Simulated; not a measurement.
# MgTe4: what a guessed cell relaxes into

Aim: relax a trial structure of MgTe4 and see where it ends.

Method: DFT PBE, scalar-relativistic, plane waves, PAW.

## 1. Starting point

The structure is cubic, space group Fm-3m (No. 225). Conventional cell: a = 11.187 Å, b = 11.187 Å, c = 11.187 Å, α = 90.00°, β = 90.00°, γ = 90.00°. Mg (site symmetry m-3m) has 6 Te at 2.76 Å in its first shell of neighbours. Mg (site symmetry m-3m) is surrounded by 6 Te at 2.83 Å. Te (site symmetry 4mm) has 2 Mg at 2.76 to 2.83 Å in its first shell of neighbours. Around Te (site symmetry -43m) lie 12 Te at 3.96 Å.

As a file:

```cif
data_structure
_symmetry_space_group_name_H-M 'Fm-3m'
_symmetry_Int_Tables_number 225
_cell_length_a 11.1872
_cell_length_b 11.1872
_cell_length_c 11.1872
_cell_angle_alpha 90.000
_cell_angle_beta 90.000
_cell_angle_gamma 90.000
_cell_volume 1400.13
loop_
_atom_site_label
_atom_site_type_symbol
_atom_site_symmetry_multiplicity
_atom_site_Wyckoff_symbol
_atom_site_fract_x
_atom_site_fract_y
_atom_site_fract_z
_atom_site_occupancy
Mg1 Mg 4 b 0.50000 0.00000 0.00000 1
Mg2 Mg 4 a 0.00000 0.00000 0.00000 1
Te1 Te 24 e 0.74674 0.00000 0.00000 1
Te2 Te 8 c 0.25000 0.75000 0.75000 1
```

The cell is invented: random cell by space group and Wyckoff sites (Fm-3m, No. 225). Lengths come from tabulated atomic sizes and are only a guess.

## 2. The guess as it stands, on a coarse mesh

input.yaml

```yaml
crystal:
  lattice:
    - [0.0, 5.59361513, 5.59361513]
    - [5.59361513, 0.0, 5.59361513]
    - [5.59361513, 5.59361513, 0.0]
  atoms:
    - { symbol: Mg, position: [0.5, 0.5, 0.5] }
    - { symbol: Mg, position: [0.0, 0.0, 0.0] }
    - { symbol: Te, position: [0.25325866, 0.74674134, 0.74674134] }
    - { symbol: Te, position: [0.74674134, 0.25325866, 0.25325866] }
    - { symbol: Te, position: [0.74674134, 0.25325866, 0.74674134] }
    - { symbol: Te, position: [0.25325866, 0.74674134, 0.25325866] }
    - { symbol: Te, position: [0.74674134, 0.74674134, 0.25325866] }
    - { symbol: Te, position: [0.25325866, 0.25325866, 0.74674134] }
    - { symbol: Te, position: [0.25, 0.25, 0.25] }
    - { symbol: Te, position: [0.75, 0.75, 0.75] }
basis:
  ecutwfc: 420
kpoints:
  mp_grid: { grid: [4, 4, 4] }
hamiltonian:
  xc: pbe
scf:
  occupations: { method: gaussian, width: 0.1 }
  lower_state_search: "off"
output:
  forces: true
  stress: true
  eigenvalues: true
```

Launch:

```console
> dft run input.yaml --threads 1 --pin off --max-ram 2560MiB --backend cpu --events-out ev --progress --plain --runs-dir out
```

The log of the run (excerpt; [...] marks lines left out):

```text
Warning: RAYON_NUM_THREADS=1 ignored (pool sized by the plan → 1); use --threads N
[...]
Pseudopotentials: kind: paw
Pseudopotential: Mg, paw, valence charge 10, recommended cutoff 420 eV (normal), Mg.paw
Pseudopotential: Te, paw, valence charge 16, recommended cutoff 420 eV (normal), Te.paw
Functional definition: PBE
[...]
Crystal: 10 atoms, lattice volume = 350.032 Å³
Basis set: ecut = 420 eV, 6855 PW (Γ), exchange–correlation on 108×108×108 points (8 copies of the dense FFT grid, shifted against one another)
Bands: 89, of which v1, the nominal top of the filled ones, is band 74 counted from 1 (73 counted from 0)
Symmetry: 48 space group operations
Space group: Fm-3m (ITA 225), of the structure as read, at distance tolerance 7.0e-5 Å
[...]
Entropy (-TS):   -0.034087 eV (-3.409 meV/atom)
Fermi energy:    6.231530 eV
[...]
--- Forces (eV/Å), atoms counted from 1 ---
  atom   1  Mg     0.00000000    -0.00000000     0.00000000
  atom   2  Mg     0.00000000    -0.00000000    -0.00000000
  atom   3  Te     0.23912588    -0.00000000    -0.00000000
  atom   4  Te    -0.23912588    -0.00000000    -0.00000000
  atom   5  Te     0.00000000     0.23912588     0.00000000
  atom   6  Te    -0.00000000    -0.23912588    -0.00000000
  atom   7  Te     0.00000000    -0.00000000     0.23912588
  atom   8  Te     0.00000000    -0.00000000    -0.23912588
[...]
--- Stress (GPa, compression-positive) ---
       -2.681204       0.000000       0.000000
        0.000000      -2.681204      -0.000000
       -0.000000       0.000000      -2.681204
  P = ⅓ Tr σ = -2.6812 GPa (-26.812 kbar)
--- Band table (eV; the first three rows and the last of 8) ---
[...]
```

It took 26 s on 1 thread of Intel Xeon at 2.50GHz (Skylake/Cascade Lake), shared host; peak memory 0.68 GiB.

Read-out: pressure -2.7 GPa, largest force 0.24 eV/Å, gap on this mesh none (metal). A guess like this is first relaxed loosely on the coarse mesh.

(Continued in part 2 of 3.)
